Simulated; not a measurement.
# Si: a trial structure relaxed, part 2 of 3

Aim: relax a trial structure of Si and see where it ends, then test the end with a random kick.

DFT PBE, scalar-relativistic, plane waves, PAW. The steps go on from the part before.

### 3 A loose first relaxation

input.yaml

```yaml
crystal:
  lattice:
    - [7.10391706, 0.0, 0.0]
    - [0.0, 5.31813765, 0.0]
    - [0.0, 0.0, 3.4619663]
  atoms:
    - { symbol: Si, position: [0.0, 0.16972093, 0.16909735] }
    - { symbol: Si, position: [0.5, 0.83027907, 0.66909735] }
    - { symbol: Si, position: [0.5, 0.16972093, 0.33090265] }
    - { symbol: Si, position: [0.0, 0.83027907, 0.83090265] }
    - { symbol: Si, position: [0.25, 0.38324034, 0.25] }
    - { symbol: Si, position: [0.25, 0.61675966, 0.75] }
    - { symbol: Si, position: [0.75, 0.61675966, 0.75] }
    - { symbol: Si, position: [0.75, 0.38324034, 0.25] }
basis:
  ecutwfc: 420
kpoints:
  mp_grid: { grid: [4, 4, 6] }
hamiltonian:
  xc: pbe
scf:
  occupations: { method: gaussian, width: 0.1 }
  lower_state_search: "off"
output:
  forces: true
  stress: true
  eigenvalues: true
relax:
  adjacent_minimum: "off"
  f_tol: 0.04
  max_steps: 70
  cell: { stress_tol: 0.4 }
```

On the command line:

```console
> dft run input.yaml --threads 1 --pin off --max-ram 2560MiB --backend cpu --events-out ev --progress --plain --runs-dir out
```

The program printed:

```text
Warning: RAYON_NUM_THREADS=1 ignored (pool sized by the plan → 1); use --threads N
Engine: dft, aarch64-unknown-linux-gnu
Pseudopotentials: kind: paw
Pseudopotential: Si, paw, valence charge 4, recommended cutoff 420 eV (normal), Si.paw
Functional definition: PBE
  parameter kappa = 0.804
  parameter beta = 0.06672455060314922
  exchange = pbe_x(kappa = kappa, mu = beta*pi^2/3)
  correlation = pbe_c(beta = beta)
Crystal: 8 atoms, lattice volume = 130.792 Å³
Basis set: ecut = 420 eV, 2561 PW (Γ), exchange–correlation on 96×72×48 points (8 copies of the dense FFT grid, shifted against one another)
Bands: 24, of which v1, the nominal top of the filled ones, is band 16 counted from 1 (15 counted from 0)
Symmetry: 8 space group operations
Space group: Pmna (ITA 53), of the structure as read, at distance tolerance 5.1e-5 Å
k-points: 36 of 96
Non-local potential: Si, projectors of the file, l = 0: 2, l = 1: 2, l = 2: 2
PAW form: soft (Blöchl's): semilocal exchange-correlation on the pseudo side does not see the compensation charge
PAW one-centre angular grid: Si, 110 points (default); XC on 64 Gauss nodes
Initial density: superposition of atomic densities (neutral atoms: chi_scale 0, normalization atom), corrected by the library's trained network
Initial wavefunctions: pseudopotential atomic-orbital guess
Functional: x = pbe(κ = 0.804, μ = 0.2195149727645171), c = pbe(β = 0.06672455060314922)
SCF iter   1: F=—  HF=-5080.311342 eV  |F-HF|=—  |Δ(HF+E_count)|=         —  Δρ=2.39e-3  dr2=1.44e-2  ethr=1.77e-3  ⟨swp⟩=7.0  Hψ=5129  notcnv=0
preconditioner: auto → Kerker (q_TF=auto, 2.158 Å⁻¹)  [metal: Δε(μ)=0.053 eV  Ē_g=8.436 eV  σ=0.100 eV  W_gap=0.28  n_scr=20 (ndim 8)  ℏωp=18.4 eV  f_vac=0.000  D(μ)=3.03/eV (n_scr^D=16)]
SCF iter   2: F=—  HF=-5080.310797 eV  |F-HF|=—  |Δ(HF+E_count)|=   5.45e-4  Δρ=1.57e-3  dr2=7.20e-3  ethr=4.49e-5  ⟨swp⟩=1.2  Hψ=1174  notcnv=0
SCF iter   3: F=—  HF=-5080.309524 eV  |F-HF|=—  |Δ(HF+E_count)|=   1.27e-3  Δρ=3.66e-4  dr2=1.81e-4  ethr=2.25e-5  ⟨swp⟩=2.3  Hψ=1301  notcnv=0
SCF iter   4: F=—  HF=-5080.309582 eV  |F-HF|=—  |Δ(HF+E_count)|=   5.80e-5  Δρ=1.41e-4  dr2=4.22e-5  ethr=5.65e-7  ⟨swp⟩=2.3  Hψ=1295  notcnv=0
SCF iter   5: F=—  HF=-5080.309966 eV  |F-HF|=—  |Δ(HF+E_count)|=   3.83e-4  Δρ=2.81e-5  dr2=2.87e-6  ethr=1.32e-7  ⟨swp⟩=2.8  Hψ=1383  notcnv=0
SCF iter   6: F=—  HF=-5080.309967 eV  |F-HF|=—  |Δ(HF+E_count)|=   8.07e-7  Δρ=5.73e-6  dr2=1.34e-7  ethr=8.97e-9  ⟨swp⟩=2.6  Hψ=1336  notcnv=0
SCF iter   7: F=-5080.309967 eV  HF=-5080.309967 eV  |F-HF|=1.77e-9  |Δ(HF+E_count)|=   3.65e-9  Δρ=1.27e-6  dr2=4.56e-9  ethr=3.13e-10  ⟨swp⟩=8.6  Hψ=3923  notcnv=0
SCF 1 converged in 7 iterations: F = -5080.309967 eV  dr2 = 4.56e-9
relax step   1: F+E_penalty+E_count = -5080.30996658 eV  Δ(F+E_penalty+E_count) = +0.000e0 eV  max|allowed force component| = 2.206e0 eV/Å  Δτ_max = 0.0000 Å  P = +36.700 GPa  Ω = 130.792 Å³  (7 SCF iters, dr2 threshold 1.00e-7 eV, accepted)
Crystal: 8 atoms, lattice volume = 146.158 Å³
Basis set: ecut = 420 eV, 2849 PW (Γ), exchange–correlation on 96×72×48 points (8 copies of the dense FFT grid, shifted against one another)
Initial density: handed on by an earlier stage of this run
Initial wavefunctions: those handed on with the density
iter 1 solved again at ethr=1.15e-3 eV; its pass at ethr=3.10e-3 eV (dr2=3.69e-1 eV) is discarded
SCF iter   1: F=—  HF=-5083.766620 eV  |F-HF|=—  |Δ(HF+E_count)|=         —  Δρ=1.13e-2  dr2=3.73e-1  ethr=1.15e-3  ⟨swp⟩=1.0  Hψ=5833  notcnv=0
preconditioner: auto → Kerker (q_TF=auto, 2.118 Å⁻¹)  [metal: Δε(μ)=0.089 eV  Ē_g=8.019 eV  σ=0.100 eV  W_gap=0.45  n_scr=24 (ndim 8)  ℏωp=17.4 eV  f_vac=0.000  D(μ)=1.48/eV (n_scr^D=4)]
SCF iter   2: F=—  HF=-5083.687292 eV  |F-HF|=—  |Δ(HF+E_count)|=   7.93e-2  Δρ=6.46e-3  dr2=1.25e-1  ethr=1.15e-3  ⟨swp⟩=1.0  Hψ=864  notcnv=0
preconditioner: auto → Resta (q_TF=auto, 2.118 Å⁻¹)  ε∞=5.7  [insulator: Δε(μ)=0.124 eV  Ē_g=8.035 eV  σ=0.100 eV  W_gap=0.62  n_scr=24 (ndim 8)  ℏωp=17.4 eV  f_vac=0.000  D(μ)=1.52/eV (n_scr^D=4)  ε∞_Penn≈5.7]
SCF iter   3: F=—  HF=-5083.654128 eV  |F-HF|=—  |Δ(HF+E_count)|=   3.32e-2  Δρ=8.98e-4  dr2=1.60e-3  ethr=3.90e-4  ⟨swp⟩=2.8  Hψ=1603  notcnv=0
SCF iter   4: F=—  HF=-5083.654937 eV  |F-HF|=—  |Δ(HF+E_count)|=   8.09e-4  Δρ=1.83e-4  dr2=7.76e-5  ethr=5.01e-6  ⟨swp⟩=2.4  Hψ=1548  notcnv=0
SCF iter   5: F=—  HF=-5083.655258 eV  |F-HF|=—  |Δ(HF+E_count)|=   3.22e-4  Δρ=3.63e-5  dr2=2.27e-6  ethr=2.43e-7  ⟨swp⟩=2.0  Hψ=1390  notcnv=0
SCF iter   6: F=-5083.655262 eV  HF=-5083.655262 eV  |F-HF|=9.27e-8  |Δ(HF+E_count)|=   3.41e-6  Δρ=7.36e-6  dr2=1.11e-7  ethr=2.50e-9  ⟨swp⟩=7.3  Hψ=4253  notcnv=0
SCF 2 converged in 6 iterations: F = -5083.655262 eV  dr2 = 1.11e-7
relax step   2: F+E_penalty+E_count = -5083.65526172 eV  Δ(F+E_penalty+E_count) = -3.345e0 eV  max|allowed force component| = 1.657e0 eV/Å  Δτ_max = 0.0892 Å  P = +14.731 GPa  Ω = 146.158 Å³  energy of the carried Pulay correction = -2.858e-3 eV  (6 SCF iters, dr2 threshold 8.00e-7 eV, accepted)
Crystal: 8 atoms, lattice volume = 155.653 Å³
Basis set: ecut = 420 eV, 3039 PW (Γ), exchange–correlation on 96×72×48 points (8 copies of the dense FFT grid, shifted against one another)
iter 1 solved again at ethr=1.30e-3 eV; its pass at ethr=3.10e-3 eV (dr2=4.16e-1 eV) is discarded
SCF iter   1: F=—  HF=-5086.002915 eV  |F-HF|=—  |Δ(HF+E_count)|=         —  Δρ=1.34e-2  dr2=4.27e-1  ethr=1.30e-3  ⟨swp⟩=1.0  Hψ=5957  notcnv=0
preconditioner: auto → Resta (q_TF=auto, 2.096 Å⁻¹)  ε∞=5.5  [insulator: Δε(μ)=0.150 eV  Ē_g=7.929 eV  σ=0.100 eV  W_gap=0.67  n_scr=24 (ndim 8)  ℏωp=16.8 eV  f_vac=0.000  D(μ)=0.65/eV (n_scr^D=2)  ε∞_Penn≈5.5]
SCF iter   2: F=—  HF=-5085.913039 eV  |F-HF|=—  |Δ(HF+E_count)|=   8.99e-2  Δρ=6.79e-3  dr2=8.25e-2  ethr=1.30e-3  ⟨swp⟩=2.9  Hψ=1293  notcnv=0
SCF iter   3: F=—  HF=-5085.897060 eV  |F-HF|=—  |Δ(HF+E_count)|=   1.60e-2  Δρ=1.02e-3  dr2=1.04e-3  ethr=2.58e-4  ⟨swp⟩=2.6  Hψ=1452  notcnv=0  defer=6
SCF iter   4: F=—  HF=-5085.897459 eV  |F-HF|=—  |Δ(HF+E_count)|=   3.99e-4  Δρ=1.49e-4  dr2=2.79e-5  ethr=3.25e-6  ⟨swp⟩=2.4  Hψ=1389  notcnv=0  defer=6
SCF iter   5: F=—  HF=-5085.897857 eV  |F-HF|=—  |Δ(HF+E_count)|=   3.98e-4  Δρ=1.65e-5  dr2=4.26e-7  ethr=2.50e-9  ⟨swp⟩=6.7  Hψ=5145  notcnv=0
SCF iter   6: F=-5085.897858 eV  HF=-5085.897858 eV  |F-HF|=3.10e-8  |Δ(HF+E_count)|=   6.22e-7  Δρ=3.32e-6  dr2=2.59e-8  ethr=1.33e-9  ⟨swp⟩=2.2  Hψ=3085  notcnv=0
SCF 3 converged in 6 iterations: F = -5085.897858 eV  dr2 = 2.59e-8
relax step   3: F+E_penalty+E_count = -5085.89785775 eV  Δ(F+E_penalty+E_count) = -2.243e0 eV  max|allowed force component| = 1.079e0 eV/Å  Δτ_max = 0.1934 Å  P = +4.838 GPa  Ω = 155.653 Å³  energy of the carried Pulay correction = -4.472e-3 eV  (6 SCF iters, dr2 threshold 8.00e-7 eV, accepted)
Crystal: 8 atoms, lattice volume = 162.007 Å³
Basis set: ecut = 420 eV, 3155 PW (Γ), exchange–correlation on 96×72×48 points (8 copies of the dense FFT grid, shifted against one another)
iter 1 solved again at ethr=6.65e-4 eV; its pass at ethr=3.10e-3 eV (dr2=2.13e-1 eV) is discarded
SCF iter   1: F=—  HF=-5085.993454 eV  |F-HF|=—  |Δ(HF+E_count)|=         —  Δρ=1.16e-2  dr2=2.25e-1  ethr=6.65e-4  ⟨swp⟩=1.0  Hψ=6067  notcnv=0
preconditioner: auto → Resta (q_TF=auto, 2.082 Å⁻¹)  ε∞=5.5  [insulator: Δε(μ)=0.319 eV  Ē_g=7.818 eV  σ=0.100 eV  W_gap=0.97  n_scr=24 (ndim 8)  ℏωp=16.5 eV  f_vac=0.000  D(μ)=0.03/eV (n_scr^D=0)  ε∞_Penn≈5.5]
SCF iter   2: F=—  HF=-5085.954017 eV  |F-HF|=—  |Δ(HF+E_count)|=   3.94e-2  Δρ=6.12e-3  dr2=5.15e-2  ethr=6.65e-4  ⟨swp⟩=1.3  Hψ=968  notcnv=0
SCF iter   3: F=—  HF=-5085.948985 eV  |F-HF|=—  |Δ(HF+E_count)|=   5.03e-3  Δρ=8.01e-4  dr2=9.32e-4  ethr=1.61e-4  ⟨swp⟩=2.6  Hψ=1438  notcnv=0
SCF iter   4: F=—  HF=-5085.949271 eV  |F-HF|=—  |Δ(HF+E_count)|=   2.87e-4  Δρ=1.42e-4  dr2=4.34e-5  ethr=2.91e-6  ⟨swp⟩=2.1  Hψ=1429  notcnv=0
SCF iter   5: F=—  HF=-5085.949531 eV  |F-HF|=—  |Δ(HF+E_count)|=   2.60e-4  Δρ=3.24e-5  dr2=2.10e-6  ethr=1.36e-7  ⟨swp⟩=2.8  Hψ=1546  notcnv=0
SCF iter   6: F=-5085.949535 eV  HF=-5085.949535 eV  |F-HF|=2.23e-8  |Δ(HF+E_count)|=   3.12e-6  Δρ=4.87e-6  dr2=4.42e-8  ethr=2.50e-9  ⟨swp⟩=6.9  Hψ=4220  notcnv=0
SCF 4 converged in 6 iterations: F = -5085.949535 eV  dr2 = 4.42e-8
relax step   4: F+E_penalty+E_count = -5085.94953457 eV  Δ(F+E_penalty+E_count) = -5.168e-2 eV  max|allowed force component| = 2.356e0 eV/Å  Δτ_max = 0.1709 Å  P = +1.630 GPa  Ω = 162.007 Å³  energy of the carried Pulay correction = -5.494e-3 eV  (6 SCF iters, dr2 threshold 8.00e-7 eV, accepted)
Crystal: 8 atoms, lattice volume = 163.534 Å³
Basis set: ecut = 420 eV, 3211 PW (Γ), exchange–correlation on 96×72×48 points (8 copies of the dense FFT grid, shifted against one another)
iter 1 solved again at ethr=2.30e-4 eV; its pass at ethr=3.10e-3 eV (dr2=7.37e-2 eV) is discarded
SCF iter   1: F=—  HF=-5086.455327 eV  |F-HF|=—  |Δ(HF+E_count)|=         —  Δρ=6.45e-3  dr2=7.05e-2  ethr=2.30e-4  ⟨swp⟩=1.0  Hψ=5423  notcnv=0
preconditioner: auto → Resta (q_TF=auto, 2.079 Å⁻¹)  ε∞=5.4  [insulator: Δε(μ)=0.649 eV  Ē_g=7.814 eV  σ=0.100 eV  W_gap=1.00  n_scr=24 (ndim 8)  ℏωp=16.4 eV  f_vac=0.000  D(μ)=0.00/eV (n_scr^D=0)  ε∞_Penn≈5.4]
SCF iter   2: F=—  HF=-5086.440273 eV  |F-HF|=—  |Δ(HF+E_count)|=   1.51e-2  Δρ=3.38e-3  dr2=1.69e-2  ethr=2.20e-4  ⟨swp⟩=1.1  Hψ=909  notcnv=0
SCF iter   3: F=—  HF=-5086.437114 eV  |F-HF|=—  |Δ(HF+E_count)|=   3.16e-3  Δρ=3.37e-4  dr2=1.39e-4  ethr=5.27e-5  ⟨swp⟩=2.5  Hψ=1352  notcnv=0
SCF iter   4: F=—  HF=-5086.437570 eV  |F-HF|=—  |Δ(HF+E_count)|=   4.56e-4  Δρ=6.57e-5  dr2=8.23e-6  ethr=4.36e-7  ⟨swp⟩=2.4  Hψ=1447  notcnv=0
SCF iter   5: F=-5086.437574 eV  HF=-5086.437573 eV  |F-HF|=3.25e-7  |Δ(HF+E_count)|=   3.65e-6  Δρ=1.30e-5  dr2=3.37e-7  ethr=2.50e-9  ⟨swp⟩=7.8  Hψ=4476  notcnv=0
the search or the solves at the SCF's close seem to have found levels that the self-consistency loop had missed (the run counts 1). By its estimate they hold under 1e-12 electrons; where the run keeps them, the occupations were computed again with them
SCF 5 converged in 5 iterations: F = -5086.437574 eV  dr2 = 3.37e-7
relax step   5: F+E_penalty+E_count = -5086.43757362 eV  Δ(F+E_penalty+E_count) = -4.880e-1 eV  max|allowed force component| = 1.228e-2 eV/Å  Δτ_max = 0.0856 Å  P = -0.068 GPa  Ω = 163.534 Å³  energy of the carried Pulay correction = -5.734e-3 eV  (5 SCF iters, dr2 threshold 8.00e-7 eV, accepted)
Crystal: 8 atoms, lattice volume = 163.407 Å³
Basis set: ecut = 420 eV, 3203 PW (Γ), exchange–correlation on 96×72×48 points (8 copies of the dense FFT grid, shifted against one another)
iter 1 solved again at ethr=3.00e-7 eV; its pass at ethr=3.10e-3 eV (dr2=9.61e-5 eV) is discarded
SCF iter   1: F=—  HF=-5086.438313 eV  |F-HF|=—  |Δ(HF+E_count)|=         —  Δρ=2.61e-4  dr2=1.57e-4  ethr=3.00e-7  ⟨swp⟩=2.4  Hψ=4691  notcnv=0
preconditioner: auto → Resta (q_TF=auto, 2.079 Å⁻¹)  ε∞=5.4  [insulator: Δε(μ)=0.633 eV  Ē_g=7.819 eV  σ=0.100 eV  W_gap=1.00  n_scr=24 (ndim 8)  ℏωp=16.4 eV  f_vac=0.000  D(μ)=0.00/eV (n_scr^D=0)  ε∞_Penn≈5.4]
SCF iter   2: F=—  HF=-5086.438685 eV  |F-HF|=—  |Δ(HF+E_count)|=   3.72e-4  Δρ=1.39e-4  dr2=4.42e-5  ethr=3.00e-7  ⟨swp⟩=2.4  Hψ=1420  notcnv=0
SCF iter   3: F=-5086.438670 eV  HF=-5086.438670 eV  |F-HF|=3.90e-8  |Δ(HF+E_count)|=   1.47e-5  Δρ=1.18e-5  dr2=2.60e-7  ethr=1.27e-9  ⟨swp⟩=5.4  Hψ=4810  notcnv=0
SCF 6 converged in 3 iterations: F = -5086.438670 eV  dr2 = 2.60e-7
relax step   6: F+E_penalty+E_count = -5086.43867041 eV  Δ(F+E_penalty+E_count) = -1.097e-3 eV  max|allowed force component| = 1.783e-3 eV/Å  Δτ_max = 0.0013 Å  P = +0.002 GPa  Ω = 163.407 Å³  energy of the carried Pulay correction = -5.714e-3 eV  (3 SCF iters, dr2 threshold 4.06e-7 eV, accepted)
Basis set: ecut = 420 eV, 3203 PW (Γ), exchange–correlation on 108×80×54 points (8 copies of the dense FFT grid, shifted against one another)
Initial wavefunctions: pseudopotential atomic-orbital guess (no wavefunctions were taken with the density)
iter 1 solved again at ethr=8.85e-8 eV; its pass at ethr=3.10e-3 eV (dr2=2.83e-5 eV) is discarded
SCF iter   1: F=—  HF=-5086.461204 eV  |F-HF|=—  |Δ(HF+E_count)|=         —  Δρ=2.82e-4  dr2=1.30e-5  ethr=8.85e-8  ⟨swp⟩=3.2  Hψ=7249  notcnv=0
preconditioner: auto → Resta (q_TF=auto, 2.079 Å⁻¹)  ε∞=5.4  [insulator: Δε(μ)=0.637 eV  Ē_g=7.819 eV  σ=0.100 eV  W_gap=1.00  n_scr=24 (ndim 8)  ℏωp=16.4 eV  f_vac=0.000  D(μ)=0.00/eV (n_scr^D=0)  ε∞_Penn≈5.4]
SCF iter   2: F=—  HF=-5086.461348 eV  |F-HF|=—  |Δ(HF+E_count)|=   1.44e-4  Δρ=1.49e-4  dr2=3.84e-6  ethr=4.07e-8  ⟨swp⟩=2.1  Hψ=1403  notcnv=0
SCF iter   3: F=—  HF=-5086.461407 eV  |F-HF|=—  |Δ(HF+E_count)|=   5.83e-5  Δρ=3.58e-6  dr2=1.35e-8  ethr=1.20e-8  ⟨swp⟩=2.0  Hψ=1440  notcnv=0
SCF iter   4: F=-5086.461407 eV  HF=-5086.461407 eV  |F-HF|=8.54e-10  |Δ(HF+E_count)|=   1.81e-8  Δρ=5.62e-7  dr2=6.08e-10  ethr=1.60e-11  ⟨swp⟩=5.8  Hψ=3366  notcnv=0
SCF 7 converged in 4 iterations: F = -5086.461407 eV  dr2 = 6.08e-10
relax step   7: F+E_penalty+E_count = -5086.46140672 eV  Δ(F+E_penalty+E_count) = -2.274e-2 eV  max|allowed force component| = 2.152e-3 eV/Å  Δτ_max = 0.0000 Å  P = +0.167 GPa  Ω = 163.407 Å³  stress off target by 2.82e-1 GPa  SCF on the basis re-selected at this cell (its energy is not comparable with the rows above)  (4 SCF iters)
basis re-selected at this cell: Δ(F+E_penalty+E_count) = -2.274e-2 eV, ΔP = +0.165 GPa vs the last step (what re-selecting the basis moved, of the pressure what is left beyond the Pulay correction that the steps carried, after the strain that the cell walked since its last selection, with what the two solves' SCF thresholds leave and, on support functions, any second-order correction that the steps lacked; it is no measure of the basis error at this ecutwfc). The dense FFT grid was sized anew with the basis: this SCF ran on 54×40×27 points, the steps before it on 48×36×24, so part of this shift can come from that change (see relax.cell in the input reference). This SCF's stress stands 2.82e-1 GPa from its target on what of the cell is left free (relax.cell.stress_tol is 4.00e-1 GPa) and its largest allowed force component is 2.15e-3 eV/Å (relax.f_tol is 4.00e-2 eV/Å): within both
SCF converged after 4 iterations
Free energy (F): -5086.461407 eV
Harris-Foulkes:  -5086.461407 eV  (|F-HF|=8.54e-10)
Internal energy: -5086.461407 eV  (E = F + TS)
E sigma→0 (E₀):  -5086.461407 eV
Entropy (-TS):   -0.000000 eV (-0.000 meV/atom)
Fermi energy:    6.348499 eV
--- Per-component energies (eV) ---
  E_band       = 32.524129
  E_kinetic    = 320.845635
  E_local      = -224.252986  (includes V_loc(G=0)·N_el)
  E_nonlocal   = 207.063097
  E_hartree    = 60.672318
  E_xc         = -440.588327
  E_vxc        = -372.746672  (∫ρ·V_xc dr)
  E_paw        = -4102.160122  (= ΣΔE_a)
  E_vpaw       = -19.729462  (= ΣTr[D̂ρ^β])
  E_aug_tail   = 0.000051  (compensation charges beyond the density's cutoff)
  E_ewald      = -908.041072
  E_smearing   = -0.000000  (= −TS)
  E_closure    = 0.000000  (closes the sum)
  Σ components = -5086.461407   (vs F -5086.461407, Δ=0.00e0)
--- Forces (eV/Å), atoms counted from 1 ---
  atom   1  Si     0.00000000    -0.00215162     0.00037483
  atom   2  Si     0.00000000     0.00215162     0.00037483
  atom   3  Si     0.00000000    -0.00215162    -0.00037483
  atom   4  Si     0.00000000     0.00215162    -0.00037483
  atom   5  Si     0.00000000     0.00205979    -0.00000000
  atom   6  Si    -0.00000000    -0.00205979     0.00000000
  atom   7  Si    -0.00000000    -0.00205979     0.00000000
  atom   8  Si     0.00000000     0.00205979    -0.00000000
  max |Σ_I F_I| component: 0.00e0 eV/Å
--- Stress (GPa, compression-positive) ---
        0.282231       0.000000       0.000000
        0.000000       0.070810      -0.000000
        0.000000      -0.000000       0.148771
  P = ⅓ Tr σ = 0.1673 GPa (1.673 kbar)
--- Band table (eV; the first three rows and the last of 36) ---
  k-point 0: bands = ["-5.8027", "-3.7929", "-3.7928", "-1.7335", "-1.7274", "0.5790", "0.5790", "2.3487", "2.3488", "3.2118", "3.2341", "4.7091", "4.7092", "6.0141", "6.0224", "6.0301", "6.7561", "6.7819", "8.4464", "8.4464", "8.5650", "8.5733", "8.5836", "9.1579"]
  k-point 1: bands = ["-5.5654", "-3.5515", "-3.5515", "-1.8792", "-1.4684", "0.4089", "0.4089", "2.2538", "2.5275", "2.5275", "3.4229", "3.7719", "3.7719", "4.4244", "5.1761", "5.9117", "6.9994", "8.5502", "8.8290", "8.8613", "8.8613", "8.8982", "8.9667", "9.7326"]
  k-point 2: bands = ["-4.8719", "-2.8427", "-2.8427", "-2.6090", "-0.6955", "-0.4387", "-0.4387", "1.7043", "2.3181", "2.9614", "2.9614", "3.1564", "3.1564", "3.6579", "3.9585", "5.4706", "7.2644", "7.2644", "7.6167", "7.7763", "7.7764", "9.0094", "9.5623", "9.8386"]
  k-point 35: bands = ["-2.9948", "-2.9948", "-2.9947", "-2.9947", "-0.6915", "-0.6915", "-0.6914", "-0.6914", "2.6315", "2.6315", "2.6316", "2.6316", "3.9104", "3.9104", "3.9104", "3.9104", "9.0459", "9.0459", "9.0459", "9.0459", "9.1656", "9.1656", "9.1656", "9.1656"]
--- Relaxed structure (6 steps of the walk, 6 accepted, 1 SCFs on fresh bases) ---
  F+E_penalty+E_count = -5086.46140672 eV   max|allowed force component| = 2.152e-3 eV/Å   (the final SCF, on the basis selected at the relaxed cell)
  cell:  # Å, volume = 163.4072 Å³
    - [7.725091211149355, 0.0, 0.0]
    - [0.0, 5.466808345493346, 0.0]
    - [0.0, 0.0, 3.86931075368384]
  atoms:
    - { symbol: Si, position: [3.897179924362253e-35, 0.12488161833394952, 0.24999561984260152] }
    - { symbol: Si, position: [0.5, 0.8751183816660503, 0.7499956198426017] }
    - { symbol: Si, position: [0.5, 0.12488161833394952, 0.25000438015739856] }
    - { symbol: Si, position: [-5.252720767618689e-35, 0.8751183816660503, 0.7500043801573983] }
    - { symbol: Si, position: [0.25, 0.3751193845452564, 0.25] }
    - { symbol: Si, position: [0.25, 0.6248806154547436, 0.7500000000000001] }
    - { symbol: Si, position: [0.75, 0.6248806154547436, 0.7500000000000001] }
    - { symbol: Si, position: [0.75, 0.3751193845452564, 0.25] }
```

It took 46 s on 1 thread of Arm Neoverse V2, shared host; peak memory 0.42 GiB.

Relaxation path:

```csv
step,E - E(step 1) (eV/cell),largest force component (eV/Å),pressure (GPa),volume (Å³)
1,0.0000,2.2059,36.70,130.79
2,-3.3453,1.6566,14.73,146.16
3,-5.5879,1.0787,4.84,155.65
4,-5.6396,2.3562,1.63,162.01
5,-6.1276,0.0123,-0.07,163.53
6,-6.1287,0.0018,0.00,163.41
7,-6.1514,0.0022,0.17,163.41
```

Step 1 is the start. Step 7 repeats the geometry before it on a plane-wave basis chosen anew for that cell, so its energy need not be comparable with the rows above.

|  | before | after | change |
| --- | --- | --- | --- |
| a (Å) | 7.104 | 7.725 | +8.7 % |
| b (Å) | 5.318 | 5.467 | +2.8 % |
| c (Å) | 3.462 | 3.869 | +11.8 % |
| volume (Å³/atom) | 16.35 | 20.43 | +24.9 % |
| shortest distance (Å) | 2.126 | 2.367 | +11.3 % |
| space group (0.01 Å) | Pmna | Fd-3m | changed |

(Part 2 of 3 ends here.)
